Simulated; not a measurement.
# CO on a two-dimensional sheet of AlN of the honeycomb type: a probe moved over the surface at fixed height, part 4 of 4

A grid of calculations on CO on a two-dimensional sheet of AlN of the honeycomb type (8 atoms of substrate and one adsorbate in a 2 × 2 cell), to see where the energy is lowest and how it rises around there.

DFT PBE+D3(BJ), scalar-relativistic, plane waves, PAW. Earlier steps stand in the parts before.

## (12) Grid point (3/6, 2/6) of the map's two axes

Input file input.yaml:

```yaml
crystal:
  lattice:
    - [6.242170092, 0.0, 0.0]
    - [-3.121085046, 5.4058778744, 0.0]
    - [0.0, 0.0, 18.55]
  atoms:
    - { symbol: Al, position: [0.1666666667, 0.3333333333, 0.2156334232] }
    - { symbol: Al, position: [0.1666666667, 0.8333333333, 0.2156334232] }
    - { symbol: Al, position: [0.6666666667, 0.3333333333, 0.2156334232] }
    - { symbol: Al, position: [0.6666666667, 0.8333333333, 0.2156334232] }
    - { symbol: "N", position: [0.3333333333, 0.1666666667, 0.2156334232] }
    - { symbol: "N", position: [0.3333333333, 0.6666666667, 0.2156334232] }
    - { symbol: "N", position: [0.8333333333, 0.1666666667, 0.2156334232] }
    - { symbol: "N", position: [0.8333333333, 0.6666666667, 0.2156334232] }
    - { symbol: O, position: [0.4166666667, 0.5, 0.3989218329] }
    - { symbol: C, position: [0.4166666667, 0.5, 0.460916442] }
basis:
  ecutwfc: 420
kpoints:
  mp_grid: { grid: [6, 6, 1] }
hamiltonian:
  xc: pbe
  pseudopotentials: { kind: paw, paw: { folder: soft_1 } }
  dispersion: d3bj
scf:
  occupations: { method: gaussian, width: 0.05 }
output:
  forces: true
  eigenvalues: true
efield:
  axis: 3
  dipole_correction: true
  ramp_width: 0.04
```

On the command line:

```
dft run input.yaml --threads 1 --pin off --max-ram 3072MiB --backend cpu --events-out ev --progress --plain --runs-dir out
```

The program printed:

```text
Warning: RAYON_NUM_THREADS=1 ignored (pool sized by the plan → 1); use --threads N
Engine: dft, aarch64-unknown-linux-gnu
Pseudopotentials: kind: paw
Pseudopotential: Al, paw, valence charge 3, recommended cutoff 420 eV (normal), <dir>
Pseudopotential: N, paw, valence charge 5, recommended cutoff 420 eV (normal), <dir>
Pseudopotential: O, paw, valence charge 6, recommended cutoff 420 eV (normal), <dir>
Pseudopotential: C, paw, valence charge 4, recommended cutoff 420 eV (normal), <dir>
Functional definition: PBE
  parameter kappa = 0.804
  parameter beta = 0.06672455060314922
  exchange = pbe_x(kappa = kappa, mu = beta*pi^2/3)
  correlation = pbe_c(beta = beta)
Crystal: 10 atoms, lattice volume = 625.959 Å³
Basis set: ecut = 420 eV, 12301 PW (Γ), exchange–correlation on 90×90×250 points (8 copies of the dense FFT grid, shifted against one another)
Bands: 31, of which v1, the nominal top of the filled ones, is band 21 counted from 1 (20 counted from 0)
Symmetry: 1 space group operations
Space group: P1 (ITA 1), of the structure as read, at distance tolerance 8.6e-5 Å
k-points: 20 of 36 (time reversal used)
Non-local potential: Al, projectors of the file, l = 0: 2, l = 1: 2, l = 2: 1
Non-local potential: N, projectors of the file, l = 0: 2, l = 1: 2, l = 2: 1
Non-local potential: O, projectors of the file, l = 0: 2, l = 1: 2, l = 2: 1
Non-local potential: C, projectors of the file, l = 0: 2, l = 1: 2, l = 2: 1
PAW form: soft (Blöchl's): semilocal exchange-correlation on the pseudo side does not see the compensation charge
PAW one-centre angular grid: Al, 110 points (default); XC on 64 Gauss nodes
PAW one-centre angular grid: N, 110 points (default); XC on 64 Gauss nodes
PAW one-centre angular grid: O, 110 points (default); XC on 64 Gauss nodes
PAW one-centre angular grid: C, 110 points (default); XC on 64 Gauss nodes
Initial wavefunctions: pseudopotential atomic-orbital guess
Functional: x = pbe(κ = 0.804, μ = 0.2195149727645171), c = pbe(β = 0.06672455060314922)
SCF iter   1: F=—  HF=-4526.708986 eV  |F-HF|=—  |Δ(HF+E_count)|=         —  Δρ=8.05e-2  dr2=5.38e1  ethr=3.10e-3  p=-0.000 e·Å  D=-1.21e-6 V/Å  ΔV_dip=0.00 eV  dr2_dipole=3.75e-3  V_vac-E_F(+/−)=8.22/8.22 eV  ⟨swp⟩=8.6  Hψ=3576  notcnv=0
efield: sawtooth ramp at fractional position 0.8183 (placed from the atoms, in the widest stretch of the axis that holds none; the zero of the levels goes with the place), width 0.0400; the density the first Hamiltonian is built on has a dipole p = -0.000 e·Å; the dipole correction subtracts the counter field D = -1.21e-6 V/Å, which shifts the + side's vacuum level by +0.00 eV against the − side's; the planar-averaged density in the ramp window peaks in size at 1.6e-6 e/Å³
preconditioner: auto → Resta (q_TF=auto, 1.739 Å⁻¹)  ε∞=1.5  [insulator: Δε(μ)=4.896 eV  Ē_g=12.947 eV  σ=0.050 eV  W_gap=1.00  n_scr=52 (ndim 8)  ℏωp=9.4 eV  f_vac=0.627  D(μ)=0.00/eV (n_scr^D=0)  ε∞_Penn≈1.5  vacuum switching on, ρ_ref=1.2e-2 e/Å³]
SCF iter   2: F=—  HF=-4512.588455 eV  |F-HF|=—  |Δ(HF+E_count)|=    1.41e1  Δρ=4.44e-2  dr2=7.92e0  ethr=3.10e-3  p=0.059 e·Å  D=1.69e-2 V/Å  ΔV_dip=-0.31 eV  dr2_dipole=1.55e-2  V_vac-E_F(+/−)=3.81/4.13 eV  ⟨swp⟩=6.4  Hψ=2348  notcnv=0  defer=52
SCF iter   3: F=—  HF=-4510.641272 eV  |F-HF|=—  |Δ(HF+E_count)|=    1.95e0  Δρ=1.39e-2  dr2=9.84e-1  ethr=3.10e-3  p=-0.043 e·Å  D=-1.23e-2 V/Å  ΔV_dip=0.23 eV  dr2_dipole=2.16e-3  V_vac-E_F(+/−)=4.96/4.74 eV  ⟨swp⟩=3.2  Hψ=1432  notcnv=0  defer=55
SCF iter   4: F=—  HF=-4510.633259 eV  |F-HF|=—  |Δ(HF+E_count)|=   8.01e-3  Δρ=1.42e-2  dr2=1.26e0  ethr=2.34e-3  p=0.055 e·Å  D=1.60e-2 V/Å  ΔV_dip=-0.30 eV  dr2_dipole=1.97e-2  V_vac-E_F(+/−)=3.80/4.10 eV  ⟨swp⟩=4.8  Hψ=1583  notcnv=0  defer=58
SCF iter   5: F=—  HF=-4510.396044 eV  |F-HF|=—  |Δ(HF+E_count)|=   2.37e-1  Δρ=1.26e-3  dr2=9.80e-3  ethr=2.34e-3  p=-0.028 e·Å  D=-8.17e-3 V/Å  ΔV_dip=0.15 eV  dr2_dipole=1.68e-6  V_vac-E_F(+/−)=3.95/3.79 eV  ⟨swp⟩=2.9  Hψ=1331  notcnv=0  defer=60
SCF iter   6: F=—  HF=-4510.393516 eV  |F-HF|=—  |Δ(HF+E_count)|=   2.53e-3  Δρ=3.81e-4  dr2=7.22e-4  ethr=2.33e-5  p=-0.026 e·Å  D=-7.63e-3 V/Å  ΔV_dip=0.14 eV  dr2_dipole=9.06e-7  V_vac-E_F(+/−)=4.01/3.87 eV  ⟨swp⟩=3.4  Hψ=1179  notcnv=0  defer=58
SCF iter   7: F=—  HF=-4510.394114 eV  |F-HF|=—  |Δ(HF+E_count)|=   5.99e-4  Δρ=9.30e-5  dr2=3.67e-5  ethr=1.72e-6  p=-0.024 e·Å  D=-6.97e-3 V/Å  ΔV_dip=0.13 eV  dr2_dipole=1.16e-6  V_vac-E_F(+/−)=3.98/3.85 eV  ⟨swp⟩=2.1  Hψ=968  notcnv=0  defer=54
SCF iter   8: F=—  HF=-4510.393813 eV  |F-HF|=—  |Δ(HF+E_count)|=   3.01e-4  Δρ=3.91e-5  dr2=1.09e-5  ethr=8.74e-8  p=-0.025 e·Å  D=-7.26e-3 V/Å  ΔV_dip=0.13 eV  dr2_dipole=6.81e-9  V_vac-E_F(+/−)=3.98/3.85 eV  ⟨swp⟩=2.0  Hψ=955  notcnv=0  defer=54
SCF iter   9: F=—  HF=-4510.393811 eV  |F-HF|=—  |Δ(HF+E_count)|=   1.70e-6  Δρ=1.22e-5  dr2=8.53e-7  ethr=2.59e-8  p=-0.025 e·Å  D=-7.24e-3 V/Å  ΔV_dip=0.13 eV  dr2_dipole=5.93e-9  V_vac-E_F(+/−)=3.98/3.85 eV  ⟨swp⟩=2.0  Hψ=892  notcnv=0  defer=54
SCF iter  10: F=-4510.393811 eV  HF=-4510.393811 eV  |F-HF|=3.14e-8  |Δ(HF+E_count)|=   5.74e-8  Δρ=2.98e-6  dr2=7.97e-8  ethr=2.38e-10  p=-0.025 e·Å  D=-7.26e-3 V/Å  ΔV_dip=0.13 eV  dr2_dipole=9.17e-9  V_vac-E_F(+/−)=3.99/3.85 eV  ⟨swp⟩=19.3  Hψ=4507  notcnv=0
SCF 1 converged in 10 iterations: F = -4510.393811 eV  dr2 = 7.97e-8
SCF converged after 10 iterations
Free energy (F): -4510.393811 eV
Harris-Foulkes:  -4510.393811 eV  (|F-HF|=3.14e-8)
Internal energy: -4510.393811 eV  (E = F + TS)
E sigma→0 (E₀):  -4510.393811 eV
Fermi energy:    -1.882528 eV
Dipole field:    D = -0.007334 V/Å  (p = -0.025371 e·Å, saw-weighted, corrected)
Work function:   Φ+ = 3.9856 eV   Φ− = 3.8495 eV
Levels:          The Fermi level and band energies are counted from a zero that moves with the ramp; work functions are not
--- Per-component energies (eV) ---
  E_band       = -390.738363
  E_kinetic    = 855.819079
  E_local      = -9664.605809  (includes V_loc(G=0)·N_el)
  E_nonlocal   = 259.601582
  E_hartree    = 4433.191342
  E_xc         = -503.054058
  E_vxc        = -560.638210  (∫ρ·V_xc dr)
  E_paw        = -2653.710605  (= ΣΔE_a)
  E_vpaw       = -146.888544  (= ΣTr[D̂ρ^β])
  E_aug_tail   = 0.004246  (compensation charges beyond the density's cutoff)
  E_efield     = 0.000093  (sawtooth field / dipole correction)
  E_vefield    = -0.417490  (∫n·V_field dr)
  E_ewald      = 2763.189999
  E_disp       = -0.829682  (pairwise vdW)
  E_smearing   = -0.000000  (= −TS)
  E_closure    = 0.000000  (closes the sum)
  Σ components = -4510.393811   (vs F -4510.393811, Δ=0.00e0)
--- Forces (eV/Å), atoms counted from 1 ---
  atom   1  Al     0.01693233     0.02143161     0.01679319
  atom   2  Al     0.01779248    -0.00247576    -0.01870720
  atom   3  Al    -0.01569249     0.00197996     0.00124407
  atom   4  Al    -0.01630943    -0.02074177     0.00443086
  atom   5  N      0.00084952    -0.00746091     0.00190912
  atom   6  N     -0.01288908     0.01041778    -0.01862433
  atom   7  N      0.00126225     0.00023319     0.01948113
  atom   8  N      0.00212253     0.00170092     0.01205376
  atom   9  O      0.00763788    -0.00678041     1.53184738
  atom  10  C     -0.00170579     0.00169601    -1.54969952
  max |Σ_I F_I| component: 7.28e-4 eV/Å
--- Band table (eV; the first three rows and the last of 20) ---
  k-point 0: bands = ["-27.1543", "-17.0379", "-15.6574", "-15.6511", "-15.6416", "-12.2800", "-9.7895", "-9.7832", "-8.1880", "-8.1827", "-8.1782", "-7.2015", "-5.6016", "-4.7978", "-4.7944", "-4.7926", "-4.0618", "-4.0616", "-3.6567", "-3.6497", "-3.6386", "-0.4079", "-0.2884", "-0.2749", "1.3461", "1.7885", "1.9557", "1.9780", "2.0225", "2.6321", "2.8056"]
  k-point 1: bands = ["-27.1543", "-16.9633", "-15.7700", "-15.6599", "-15.6522", "-12.2797", "-9.7903", "-9.7840", "-8.0527", "-8.0478", "-7.9387", "-7.1979", "-5.5076", "-5.0462", "-5.0435", "-4.7513", "-4.4440", "-4.1174", "-3.8435", "-3.6673", "-3.6581", "-0.3179", "-0.2856", "-0.1511", "1.4811", "1.9394", "2.0903", "2.1054", "2.1924", "2.6134", "2.8079"]
  k-point 2: bands = ["-27.1543", "-16.7496", "-16.0695", "-15.6723", "-15.6647", "-12.2792", "-9.7926", "-9.7855", "-7.7175", "-7.7120", "-7.2802", "-7.1859", "-5.5958", "-5.5923", "-5.3251", "-5.2335", "-4.6287", "-4.2998", "-4.2639", "-3.6961", "-3.6873", "-0.3792", "-0.2970", "0.4353", "1.7985", "2.0036", "2.3554", "2.3608", "2.3850", "2.4991", "3.2569"]
  k-point 19: bands = ["-27.1542", "-16.4313", "-16.4291", "-15.6759", "-15.6734", "-12.2789", "-9.7914", "-9.7883", "-7.4761", "-7.4737", "-7.1896", "-6.3460", "-6.3413", "-5.9331", "-5.9303", "-4.8180", "-4.7992", "-4.4534", "-4.4512", "-3.7091", "-3.7021", "-0.4034", "-0.3075", "1.1076", "1.2375", "2.1989", "2.3232", "2.5263", "2.5847", "3.0183", "3.0738"]
```

Wall time 82 s (1 thread of Arm Neoverse N1, shared host); peak memory 0.76 GiB.

Read from this run: gap on the mesh 2.95 eV; ionisation potential 5.46 eV (top face), 5.32 eV (bottom face); electron affinity 2.51 eV (top face), 2.38 eV (bottom face); dipole along +c -0.025 e·Å per cell.

## (13) The map

10 points were computed, 26 more follow by symmetry. Energies in meV, from the lowest computed point:

```tsv
position of O9 along the second surface vector, from above Al1 ↓, position of O9 along the first surface vector, from above Al1 →	0/6	1/6	2/6	3/6	4/6	5/6
5/6	3.0	10.7	18.3	18.3	10.7	3.0
4/6	9.0	18.3	22.9	18.3	9.0	4.3
3/6	12.0	18.3	18.3	12.0	5.6	5.6
2/6	9.0	10.7	9.0	5.6	3.9	5.6
1/6	3.0	3.0	4.3	5.6	5.6	4.3
0/6	0.0	3.0	9.0	12.0	9.0	3.0
```

Energy (meV) at eleven even steps along the easiest path on the interpolated surface, from (0/6, 0/6) of the map's two axes: 0.0, 0.3, 0.9, 2.3, 3.3, 4.3, 4.7, 4.8, 4.5, 4.2, 3.9.

## (14) What came out

The summary covers parts 1 to 4.

| quantity | value |
| --- | --- |
| lowest point | the top site over a surface Al atom, (0/6, 0/6) of the map's two axes |
| highest computed point | (2/6, 4/6) of the map's two axes, 22.9 meV above the lowest |
| time for all points | 9.7 min on 1 thread, shared host |
| step 5, run with xc pbesol (against step 4) | converged; the gap on the mesh goes from 2.94 to 2.98 eV; the largest force goes from 1.55 to 1.82 eV/Å |
| step 11, run with ecutrho_ratio 8, xc lda, occupations.method cold, occupations.width 0.2 (against step 10) | converged; the largest force goes from 1.55 to 2.66 eV/Å |

What this shows: The lowest computed point is at the top site over a surface Al atom, (0/6, 0/6) of the map's two axes. There is a further well near a sixfold hollow (Al–Al–Al–N–N–N), (4/6, 2/6) of the map's two axes (3.9 meV above the lowest at that grid point). The highest computed point, the top site over a surface N atom, (2/6, 4/6) of the map's two axes, lies 22.9 meV above the lowest. On the interpolated surface the easiest way out of the lowest well to the well at a sixfold hollow (Al–Al–Al–N–N–N), (4/6, 2/6) of the map's two axes passes a barrier of about 4.8 meV. The host is rigid and the atom is kept to this plane, so wells and barriers of the map are not those of diffusion.

The gaps are Kohn-Sham values of a semilocal functional, not quasiparticle or optical gaps. Such gaps usually fall short of the measured ones.
